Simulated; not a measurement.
# KHf3: one candidate structure, part 2 of 2

Aim: relax KHf3 from this start, BiF3 (D0_3) type (Fm-3m, No. 225), and see where it ends.

DFT r2SCAN, scalar-relativistic, plane waves, PAW. The steps go on from the part before.

## Step 4: Relaxing cell and atoms

input.yaml

```yaml
crystal:
  lattice:
    - [0.0, 3.6936011676, 3.6936011676]
    - [3.6936011676, 0.0, 3.6936011676]
    - [3.6936011676, 3.6936011676, 0.0]
  atoms:
    - { symbol: K, position: [0.0, 0.0, 0.0] }
    - { symbol: Hf, position: [0.5, 0.5, 0.5] }
    - { symbol: Hf, position: [0.25, 0.25, 0.25] }
    - { symbol: Hf, position: [0.75, 0.75, 0.75] }
basis:
  ecutwfc: 500
kpoints:
  mp_grid: { grid: [12, 12, 12] }
hamiltonian:
  xc: r2scan
scf:
  occupations: { method: gaussian, width: 0.1 }
output:
  forces: true
  stress: true
  eigenvalues: true
  write_density: true
  write_potential: true
  elf: true
  volumetric_format: npy
relax:
  adjacent_minimum: "off"
  f_tol: 0.01
  max_steps: 80
  cell: { stress_tol: 0.05 }
```

Started as:

```
dft run input.yaml --threads 1 --pin off --max-ram 2560MiB --backend cpu --events-out ev --progress --plain --runs-dir out
```

The log of the run:

```text
Warning: RAYON_NUM_THREADS=1 ignored (pool sized by the plan → 1); use --threads N
Engine: dft, aarch64-unknown-linux-gnu
Pseudopotentials: kind: paw
Pseudopotential: K, paw, valence charge 9, recommended cutoff 500 eV (meta_gga), K.paw
Pseudopotential: Hf, paw, valence charge 26, recommended cutoff 500 eV (meta_gga), Hf.paw
Functional definition: r2SCAN
  parameter k0 = 0.174
  parameter k1 = 0.065
  parameter a1 = 4.9479
  exchange = r2scan_x(k0 = k0, k1 = k1, a1 = a1)
  correlation = r2scan_c
Crystal: 4 atoms, lattice volume = 100.781 Å³
Basis set: ecut = 500 eV, 2637 PW (Γ), exchange–correlation on 160×160×160 points (64 copies of the dense FFT grid, shifted against one another)
Bands: 53, of which v1, the nominal top of the filled ones, is band 44 counted from 1 (43 counted from 0)
Symmetry: 48 space group operations
Space group: Fm-3m (ITA 225), of the structure as read, at distance tolerance 4.7e-5 Å
k-points: 72 of 1728
Non-local potential: K, projectors of the file, l = 0: 3, l = 1: 2, l = 2: 2
Non-local potential: Hf, projectors of the file, l = 0: 3, l = 1: 2, l = 2: 2, l = 3: 3
PAW form: soft (Blöchl's): semilocal exchange-correlation on the pseudo side does not see the compensation charge
PAW frozen core: K, regenerated for the run's functional (the file was generated under x = pbe(κ = 0.804, μ = 0.2195149727645171), c = pbe(β = 0.06672455060314922))
PAW frozen core: Hf, regenerated for the run's functional (the file was generated under x = pbe(κ = 0.804, μ = 0.2195149727645171), c = pbe(β = 0.06672455060314922))
PAW one-centre angular grid: K, 302 points (default); XC on 160 Gauss nodes
PAW one-centre angular grid: Hf, 974 points (default); XC on 160 Gauss nodes
Initial density: superposition of atomic densities (neutral atoms: chi_scale 0, normalization atom), corrected by the library's trained network
Initial wavefunctions: pseudopotential atomic-orbital guess
Functional: x = r2scan, c = r2scan; τ floored in thin density (d = 2e-4 eV/Å³)
SCF iter   1: F=—  HF=-48736.800394 eV  |F-HF|=—  |Δ(HF+E_count)|=         —  Δρ=8.08e-3  dr2=8.42e-2  dr2_τ=4.36e-2  ethr=1.77e-3  ⟨swp⟩=5.8  Hψ=12281  notcnv=0
preconditioner: auto → Kerker (q_TF=auto, 2.662 Å⁻¹)  [metal: Δε(μ)=0.007 eV  Ē_g=18.075 eV  σ=0.100 eV  W_gap=0.04  n_scr=26 (ndim 8)  ℏωp=33.3 eV  f_vac=0.000  D(μ)=9.54/eV (n_scr^D=112)]
SCF iter   2: F=—  HF=-48736.812598 eV  |F-HF|=—  |Δ(HF+E_count)|=   1.22e-2  Δρ=4.45e-3  dr2=1.73e-2  dr2_τ=3.42e-3  ethr=9.68e-5  ⟨swp⟩=2.0  Hψ=8011  notcnv=0  defer=197
SCF iter   3: F=—  HF=-48736.812965 eV  |F-HF|=—  |Δ(HF+E_count)|=   3.67e-4  Δρ=3.30e-3  dr2=9.79e-3  dr2_τ=3.08e-4  ethr=1.99e-5  ⟨swp⟩=2.0  Hψ=5279  notcnv=0  defer=197
SCF iter   4: F=—  HF=-48736.816711 eV  |F-HF|=—  |Δ(HF+E_count)|=   3.75e-3  Δρ=1.32e-3  dr2=1.76e-3  dr2_τ=5.12e-5  ethr=1.13e-5  ⟨swp⟩=2.0  Hψ=4130  notcnv=0  defer=197
SCF iter   5: F=—  HF=-48736.817455 eV  |F-HF|=—  |Δ(HF+E_count)|=   7.44e-4  Δρ=3.95e-4  dr2=2.52e-4  dr2_τ=2.59e-5  ethr=2.02e-6  ⟨swp⟩=2.0  Hψ=6648  notcnv=0  defer=197
SCF iter   6: F=—  HF=-48736.817399 eV  |F-HF|=—  |Δ(HF+E_count)|=   5.59e-5  Δρ=1.84e-4  dr2=7.14e-5  dr2_τ=2.32e-6  ethr=2.90e-7  ⟨swp⟩=2.0  Hψ=6684  notcnv=0  defer=197
SCF iter   7: F=—  HF=-48736.817399 eV  |F-HF|=—  |Δ(HF+E_count)|=   4.67e-7  Δρ=7.67e-5  dr2=1.61e-5  dr2_τ=3.95e-7  ethr=8.21e-8  ⟨swp⟩=3.0  Hψ=7156  notcnv=0  defer=197
SCF iter   8: F=—  HF=-48736.817397 eV  |F-HF|=—  |Δ(HF+E_count)|=   1.59e-6  Δρ=2.64e-5  dr2=1.87e-6  dr2_τ=1.24e-7  ethr=1.85e-8  ⟨swp⟩=2.0  Hψ=5867  notcnv=0  defer=197
SCF iter   9: F=—  HF=-48736.817397 eV  |F-HF|=—  |Δ(HF+E_count)|=   3.47e-7  Δρ=1.08e-5  dr2=1.68e-7  dr2_τ=2.70e-8  ethr=2.15e-9  ⟨swp⟩=2.0  Hψ=6020  notcnv=0  defer=197
SCF iter  10: F=-48736.817397 eV  HF=-48736.817397 eV  |F-HF|=2.43e-9  |Δ(HF+E_count)|=   4.01e-8  Δρ=4.91e-6  dr2=3.16e-8  dr2_τ=9.70e-10  ethr=1.15e-10  ⟨swp⟩=11.6  Hψ=25184  notcnv=0
SCF 1 converged in 10 iterations: F = -48736.817397 eV  dr2 = 3.16e-8
relax step   1: F+E_penalty+E_count = -48736.81739668 eV  Δ(F+E_penalty+E_count) = +0.000e0 eV  max|allowed force component| = 6.939e-18 eV/Å  Δτ_max = 0.0000 Å  P = -0.337 GPa  Ω = 100.781 Å³  (10 SCF iters, dr2 threshold 1.00e-7 eV, accepted)
Crystal: 4 atoms, lattice volume = 99.945 Å³
Initial density: handed on by an earlier stage of this run
Initial wavefunctions: those handed on with the density
iter 1 solved again at ethr=1.08e-6 eV; its pass at ethr=3.10e-3 eV (dr2=9.43e-4 eV) is discarded
SCF iter   1: F=—  HF=-48736.812781 eV  |F-HF|=—  |Δ(HF+E_count)|=         —  Δρ=5.81e-4  dr2=7.92e-4  dr2_τ=3.64e-3  ethr=1.08e-6  ⟨swp⟩=2.0  Hψ=15232  notcnv=0
preconditioner: auto → Kerker (q_TF=auto, 2.666 Å⁻¹)  [metal: Δε(μ)=0.005 eV  Ē_g=17.844 eV  σ=0.100 eV  W_gap=0.03  n_scr=26 (ndim 8)  ℏωp=33.4 eV  f_vac=0.000  D(μ)=9.14/eV (n_scr^D=112)]
SCF iter   2: F=—  HF=-48736.817975 eV  |F-HF|=—  |Δ(HF+E_count)|=   5.19e-3  Δρ=1.94e-4  dr2=1.04e-4  dr2_τ=2.04e-5  ethr=9.11e-7  ⟨swp⟩=2.0  Hψ=7009  notcnv=0
SCF iter   3: F=—  HF=-48736.817973 eV  |F-HF|=—  |Δ(HF+E_count)|=   1.42e-6  Δρ=1.28e-4  dr2=5.30e-5  dr2_τ=1.32e-6  ethr=1.20e-7  ⟨swp⟩=2.0  Hψ=4763  notcnv=0
SCF iter   4: F=—  HF=-48736.817963 eV  |F-HF|=—  |Δ(HF+E_count)|=   9.65e-6  Δρ=7.26e-5  dr2=1.42e-5  dr2_τ=5.62e-7  ethr=6.10e-8  ⟨swp⟩=2.0  Hψ=4812  notcnv=0
SCF iter   5: F=—  HF=-48736.817959 eV  |F-HF|=—  |Δ(HF+E_count)|=   4.29e-6  Δρ=3.41e-5  dr2=1.60e-6  dr2_τ=7.52e-8  ethr=1.63e-8  ⟨swp⟩=2.0  Hψ=6060  notcnv=0
SCF iter   6: F=-48736.817959 eV  HF=-48736.817959 eV  |F-HF|=1.04e-7  |Δ(HF+E_count)|=   2.88e-7  Δρ=8.55e-6  dr2=1.13e-7  dr2_τ=3.95e-8  ethr=3.27e-10  ⟨swp⟩=6.3  Hψ=27306  notcnv=0
SCF 2 converged in 6 iterations: F = -48736.817959 eV  dr2 = 1.13e-7
relax step   2: F+E_penalty+E_count = -48736.81795936 eV  Δ(F+E_penalty+E_count) = -5.627e-4 eV  max|allowed force component| = 1.966e-17 eV/Å  Δτ_max = 0.0000 Å  P = +0.157 GPa  Ω = 99.945 Å³  energy of the carried Pulay correction = +8.462e-5 eV  (6 SCF iters, dr2 threshold 2.85e-7 eV, accepted)
Crystal: 4 atoms, lattice volume = 100.209 Å³
iter 1 solved again at ethr=1.08e-7 eV; its pass at ethr=3.10e-3 eV (dr2=9.36e-5 eV) is discarded
SCF iter   1: F=—  HF=-48736.817546 eV  |F-HF|=—  |Δ(HF+E_count)|=         —  Δρ=1.85e-4  dr2=7.78e-5  dr2_τ=3.63e-4  ethr=1.08e-7  ⟨swp⟩=2.0  Hψ=15245  notcnv=0
preconditioner: auto → Kerker (q_TF=auto, 2.665 Å⁻¹)  [metal: Δε(μ)=0.007 eV  Ē_g=17.847 eV  σ=0.100 eV  W_gap=0.04  n_scr=26 (ndim 8)  ℏωp=33.4 eV  f_vac=0.000  D(μ)=9.14/eV (n_scr^D=112)]
SCF iter   2: F=—  HF=-48736.818067 eV  |F-HF|=—  |Δ(HF+E_count)|=   5.21e-4  Δρ=6.24e-5  dr2=1.01e-5  dr2_τ=2.05e-6  ethr=8.95e-8  ⟨swp⟩=2.0  Hψ=7008  notcnv=0
SCF iter   3: F=—  HF=-48736.818063 eV  |F-HF|=—  |Δ(HF+E_count)|=   4.14e-6  Δρ=4.02e-5  dr2=5.17e-6  dr2_τ=1.36e-7  ethr=1.16e-8  ⟨swp⟩=2.0  Hψ=4793  notcnv=0
SCF iter   4: F=—  HF=-48736.818062 eV  |F-HF|=—  |Δ(HF+E_count)|=   9.55e-7  Δρ=2.23e-5  dr2=1.35e-6  dr2_τ=5.39e-8  ethr=5.94e-9  ⟨swp⟩=2.0  Hψ=4813  notcnv=0
SCF iter   5: F=—  HF=-48736.818061 eV  |F-HF|=—  |Δ(HF+E_count)|=   3.99e-7  Δρ=1.11e-5  dr2=1.69e-7  dr2_τ=6.59e-9  ethr=1.55e-9  ⟨swp⟩=2.0  Hψ=6061  notcnv=0
SCF iter   6: F=-48736.818061 eV  HF=-48736.818061 eV  |F-HF|=1.09e-8  |Δ(HF+E_count)|=   2.13e-8  Δρ=3.31e-6  dr2=1.81e-8  dr2_τ=4.21e-9  ethr=7.06e-11  ⟨swp⟩=7.4  Hψ=23524  notcnv=0
SCF 3 converged in 6 iterations: F = -48736.818061 eV  dr2 = 1.81e-8
relax step   3: F+E_penalty+E_count = -48736.81806126 eV  Δ(F+E_penalty+E_count) = -1.019e-4 eV  max|allowed force component| = 4.684e-17 eV/Å  Δτ_max = 0.0000 Å  P = -0.001 GPa  Ω = 100.209 Å³  energy of the carried Pulay correction = +5.786e-5 eV  (6 SCF iters, dr2 threshold 6.14e-8 eV, accepted)
Initial wavefunctions: pseudopotential atomic-orbital guess (no wavefunctions were taken with the density)
iter 1 solved again at ethr=2.62e-8 eV; its pass at ethr=3.10e-3 eV (dr2=2.28e-5 eV) is discarded
SCF iter   1: F=—  HF=-48736.818004 eV  |F-HF|=—  |Δ(HF+E_count)|=         —  Δρ=6.50e-6  dr2=2.02e-8  dr2_τ=1.83e-8  ethr=2.62e-8  ⟨swp⟩=3.7  Hψ=23018  notcnv=0
preconditioner: auto → Kerker (q_TF=auto, 2.665 Å⁻¹)  [metal: Δε(μ)=0.008 eV  Ē_g=17.846 eV  σ=0.100 eV  W_gap=0.04  n_scr=26 (ndim 8)  ℏωp=33.4 eV  f_vac=0.000  D(μ)=9.14/eV (n_scr^D=112)]
SCF iter   2: F=—  HF=-48736.818002 eV  |F-HF|=—  |Δ(HF+E_count)|=   1.14e-6  Δρ=3.42e-6  dr2=4.03e-9  dr2_τ=1.47e-9  ethr=2.32e-11  ⟨swp⟩=2.5  Hψ=7118  notcnv=0
SCF iter   3: F=—  HF=-48736.818002 eV  |F-HF|=—  |Δ(HF+E_count)|=   5.43e-9  Δρ=1.56e-6  dr2=9.70e-10  dr2_τ=2.34e-10  ethr=4.63e-12  ⟨swp⟩=2.0  Hψ=6980  notcnv=0
SCF iter   4: F=—  HF=-48736.818002 eV  |F-HF|=—  |Δ(HF+E_count)|=   1.69e-9  Δρ=6.83e-7  dr2=4.02e-10  dr2_τ=1.82e-11  ethr=1.12e-12  ⟨swp⟩=2.0  Hψ=6998  notcnv=0
SCF iter   5: F=-48736.818002 eV  HF=-48736.818002 eV  |F-HF|=0.00e0  |Δ(HF+E_count)|=  1.75e-10  Δρ=1.87e-7  dr2=3.28e-11  dr2_τ=3.27e-12  ethr=1.00e-12  ⟨swp⟩=4.1  Hψ=17897  notcnv=0
SCF 4 converged in 5 iterations: F = -48736.818002 eV  dr2 = 3.28e-11
relax step   4: F+E_penalty+E_count = -48736.81800239 eV  Δ(F+E_penalty+E_count) = +5.887e-5 eV  max|allowed force component| = 4.684e-17 eV/Å  Δτ_max = 0.0000 Å  P = -0.001 GPa  Ω = 100.209 Å³  stress off target by 1.07e-3 GPa  SCF on the basis re-selected at this cell (its energy is not comparable with the rows above)  (5 SCF iters)
basis re-selected at this cell: Δ(F+E_penalty+E_count) = +5.887e-5 eV, ΔP = -0.001 GPa vs the last step (what re-selecting the basis moved, of the pressure what is left beyond the Pulay correction that the steps carried, after the strain that the cell walked since its last selection, with what the two solves' SCF thresholds leave and, on support functions, any second-order correction that the steps lacked; it is no measure of the basis error at this ecutwfc). This SCF's stress stands 1.07e-3 GPa from its target on what of the cell is left free (relax.cell.stress_tol is 5.00e-2 GPa) and its largest allowed force component is 4.68e-17 eV/Å (relax.f_tol is 1.00e-2 eV/Å): within both
SCF converged after 5 iterations
Free energy (F): -48736.818002 eV
Harris-Foulkes:  -48736.818002 eV  (|F-HF|=0.00e0)
Internal energy: -48736.772285 eV  (E = F + TS)
E sigma→0 (E₀):  -48736.795144 eV
Entropy (-TS):   -0.045717 eV (-11.429 meV/atom)
Fermi energy:    15.018816 eV
--- Per-component energies (eV) ---
  E_band       = -339.280050
  E_kinetic    = 1525.642507
  E_local      = -17988.941147  (includes V_loc(G=0)·N_el)
  E_nonlocal   = -3734.040300
  E_hartree    = 8312.034066
  E_xc         = -980.708657
  E_vxc        = -1061.469326  (∫ρ·V_xc dr)
  E_paw        = -21642.306132  (= ΣΔE_a)
  E_vpaw       = 4241.205228  (= ΣTr[D̂ρ^β])
  E_aug_tail   = -0.000005  (compensation charges beyond the density's cutoff)
  E_vtau       = 54.254674  (kinetic-family band-sum trace: ∫τ·v_τ [+ j·A + Jᵃ·Aᵃ] dr)
  E_ewald      = -14229.220998
  E_core_change = 0.768380  (= ΣΔE_core)
  E_smearing   = -0.045717  (= −TS)
  E_closure    = -0.000000  (closes the sum)
  Σ components = -48736.818002   (vs F -48736.818002, Δ=0.00e0)
--- Forces (eV/Å), atoms counted from 1 ---
  atom   1  K     -0.00000000     0.00000000     0.00000000
  atom   2  Hf     0.00000000    -0.00000000     0.00000000
  atom   3  Hf     0.00000000     0.00000000     0.00000000
  atom   4  Hf    -0.00000000    -0.00000000    -0.00000000
  max |Σ_I F_I| component: 1.16e-17 eV/Å
--- Stress (GPa, compression-positive) ---
       -0.001070      -0.000000      -0.000000
       -0.000000      -0.001070      -0.000000
       -0.000000      -0.000000      -0.001070
  P = ⅓ Tr σ = -0.0011 GPa (-0.011 kbar)
--- Band table (eV; the first three rows and the last of 72) ---
  k-point 0: bands = ["-49.1037", "-49.0947", "-48.3566", "-17.1157", "-17.1157", "-17.1157", "-17.0673", "-17.0673", "-17.0673", "-16.5735", "-16.3490", "-16.3490", "-16.3490", "0.5055", "0.5055", "0.5055", "2.4349", "2.4397", "2.4506", "2.4506", "2.4506", "2.4595", "2.4595", "2.4595", "2.4630", "2.4630", "2.4630", "2.4731", "2.4731", "2.4731", "3.1789", "3.1789", "3.1789", "3.1837", "3.1837", "3.1837", "3.1865", "8.7829", "13.0835", "13.0835", "14.7921", "14.7921", "14.7921", "14.8171", "14.8171", "14.8171", "17.6799", "17.6799", "17.6799", "19.2664", "19.2664", "19.4005", "19.4005"]
  k-point 1: bands = ["-49.1035", "-49.0948", "-48.3567", "-17.1198", "-17.1159", "-17.1159", "-17.0679", "-17.0679", "-17.0656", "-16.5723", "-16.3481", "-16.3481", "-16.3478", "0.5015", "0.5055", "0.5055", "2.4353", "2.4397", "2.4507", "2.4507", "2.4508", "2.4594", "2.4594", "2.4594", "2.4631", "2.4631", "2.4631", "2.4727", "2.4729", "2.4729", "3.1788", "3.1788", "3.1788", "3.1835", "3.1835", "3.1837", "3.1865", "8.8751", "13.1359", "13.1359", "14.6035", "14.7523", "14.7523", "14.7904", "14.8602", "14.8602", "17.6092", "17.6092", "17.6630", "19.2234", "19.2234", "19.4178", "19.4178"]
  k-point 2: bands = ["-49.1029", "-49.0952", "-48.3568", "-17.1263", "-17.1164", "-17.1164", "-17.0696", "-17.0696", "-17.0666", "-16.5663", "-16.3463", "-16.3459", "-16.3459", "0.4911", "0.5056", "0.5056", "2.4362", "2.4395", "2.4510", "2.4510", "2.4512", "2.4589", "2.4589", "2.4590", "2.4634", "2.4635", "2.4635", "2.4715", "2.4723", "2.4723", "3.1785", "3.1787", "3.1787", "3.1832", "3.1832", "3.1837", "3.1865", "9.1431", "13.2875", "13.2875", "14.3210", "14.4952", "14.7209", "14.7209", "14.9022", "14.9022", "17.3924", "17.3924", "17.6689", "19.1362", "19.1362", "19.4559", "19.4559"]
  k-point 71: bands = ["-49.0986", "-49.0986", "-48.3577", "-17.2308", "-17.1313", "-17.1067", "-17.1067", "-17.0243", "-17.0236", "-16.5201", "-16.3514", "-16.3514", "-16.3229", "0.4806", "0.4806", "0.5090", "2.4407", "2.4407", "2.4499", "2.4513", "2.4544", "2.4544", "2.4580", "2.4583", "2.4590", "2.4593", "2.4672", "2.4672", "2.4742", "2.4743", "3.1776", "3.1780", "3.1780", "3.1818", "3.1818", "3.1828", "3.1864", "11.9532", "12.2185", "12.2185", "13.7887", "14.7934", "14.7934", "15.2111", "15.5547", "15.7565", "15.9519", "15.9519", "16.9956", "18.6242", "18.6242", "18.7088", "18.8352"]
--- Relaxed structure (3 steps of the walk, 3 accepted, 1 SCFs on fresh bases) ---
  F+E_penalty+E_count = -48736.81800239 eV   max|allowed force component| = 4.684e-17 eV/Å   (the final SCF, on the basis selected at the relaxed cell)
  cell:  # Å, volume = 100.2085 Å³
    - [1.24398731271865e-34, 3.686590722271458, 3.686590722271458]
    - [3.686590722271458, 1.4489964218546833e-34, 3.686590722271458]
    - [3.686590722271458, 3.686590722271458, 1.5146789519662281e-34]
  atoms:
    - { symbol: K, position: [2.1641106396945994e-36, -1.0718712697781486e-35, -7.069428089669025e-36] }
    - { symbol: Hf, position: [0.5, 0.5, 0.5] }
    - { symbol: Hf, position: [0.25, 0.25, 0.25] }
    - { symbol: Hf, position: [0.7499999999999999, 0.7499999999999999, 0.7499999999999999] }
```

Wall time 3.4 min (1 thread of Arm Neoverse V1, shared host); peak memory 0.87 GiB.

Relaxation path:

```
step  energy from step 1 (eV/cell)  largest force component (eV/Å)  pressure (GPa)  volume (Å³)
   1                        0.0000                          0.0000           -0.34       100.78
   2                       -0.0006                          0.0000            0.16        99.94
   3                       -0.0007                          0.0000            0.00       100.21
   4                       -0.0006                          0.0000            0.00       100.21
```

Step 1 is the start. Step 4 repeats the geometry before it on a plane-wave basis chosen anew for that cell, so its energy need not be comparable with the rows above.

Lengths and angles in the start's conventional setting:

|  | before | after | change |
| --- | --- | --- | --- |
| a (Å) | 7.387 | 7.373 | -0.2 % |
| b (Å) | 7.387 | 7.373 | -0.2 % |
| c (Å) | 7.387 | 7.373 | -0.2 % |
| volume (Å³/atom) | 25.20 | 25.05 | -0.6 % |
| shortest distance (Å) | 3.199 | 3.193 | -0.2 % |
| space group (0.01 Å) | Fm-3m | Fm-3m | same |

The run keeps the 48 symmetry operations of the start, so it could not have lowered the symmetry.

Axes a, b and c in the maps are those of this run's conventional cell (a, b, c = 7.373, 7.373, 7.373 Å).

Density in a lattice plane of the grid's cell (edges 7.37 and 7.37 Å, at 0.000 of the third edge), which holds K and Hf.

Ten even steps from '0' (0.09 e/Å³) to '9' (33.47 e/Å³):
```
100000000013531000000000
000000000000100000000000
000000000000000000000000
000000000000000000000000
000000000000000000000000
000000000000000000000000
000000000000000000000000
100000000000000000000000
531000000000100000000013
962000000001110000000026
531000000000100000000013
100000000000000000000000
000000000000000000000000
000000000000000000000000
000000000000000000000000
000000000000000000000000
000000000000000000000000
000000000000100000000000
100000000013531000000000
110000000026962000000001
```
Columns run along the first of these edges and rows up along the second, over one cell in 24 and 20 even steps from the bottom left corner. Atoms in the plane (fractional): K at (0.00, 0.00), K at (0.50, 0.50), Hf at (0.00, 0.50), Hf at (0.50, 0.00).

ELF in the same plane.

Ten even steps from ' ' (0.08) to '@' (0.87):
```
%%@@@@**    ::::  ::##@@@@@@##::  ::::    **@@@@
@@@@##..  ::====::..--++##**--..::====::  ..**@@
--::    ..==**##++--..      ..--++##**==..    ::
      ::++**######++--..  ..--++######**++::    
..::==++##########++==::..::==++##########++==::
  ..--++######**++::          ::++**######++--..
    ..--++##**==..    ::--::    ..==**##++--..  
##++--..::====::  ..##@@@@@@**..  ::====::..--**
@@@@##::  ::::    **@@@@%%@@@@**    ::::  ::##@@
%%@@%%--  ....  ..##@@%%++%%@@##..  ....  --%%@@
@@@@##::  ::::    **@@@@%%@@@@**    ::::  ::##@@
##**--..::====::  ..**@@@@@@##..  ::====::..--++
    ..--++##**==..    ::--::    ..==**##++--..  
  ..--++######**++::          ::++**######++--..
..::==++##########++==::..::==++##########++==::
      ::++**######++--..  ..--++######**++::    
--::    ..==**##++--..      ..--++##**==..    ::
@@@@**..  ::====::..--**##++--..::====::  ..##@@
%%@@@@**    ::::  ::##@@@@@@##::  ::::    **@@@@
++%%@@##..  ....  --%%@@%%@@%%--  ....  ..##@@%%
```
Columns run along the first of these edges and rows up along the second, over one cell in 24 and 20 even steps from the bottom left corner. Atoms in the plane (fractional): K at (0.00, 0.00), K at (0.50, 0.50), Hf at (0.00, 0.50), Hf at (0.50, 0.00).

Both are smooth fields of the valence electrons: close to the nuclei they are not physical.

Outside the cores ELF peaks at 0.70 between the atoms, 1.9 Å from Hf.

## Step 5: Results

This closing draws on all 2 parts. Changes of volume or cell count from the first structure of part 1.

Formation energies count from the elements, computed with the same settings in runs not shown here.

```
                          quantity                                                                      value
               cell (conventional)  a = 7.373 Å, b = 7.373 Å, c = 7.373 Å, α = 90.00°, β = 90.00°, γ = 90.00°
                       space group                                                            Fm-3m (No. 225)
                            volume                                                              25.05 Å³/atom
                   gap on the mesh                                                               none (metal)
formation energy from the elements                                                             +1.217 eV/atom
```

The space group stayed Fm-3m, and from the first guess the volume went from 27.23 to 25.05 Å³/atom. The formation energy of +1.22 eV/atom is positive, so the elements lie lower than this structure; another structure of the compound can lie lower. Spin-orbit coupling is left out for Hf.
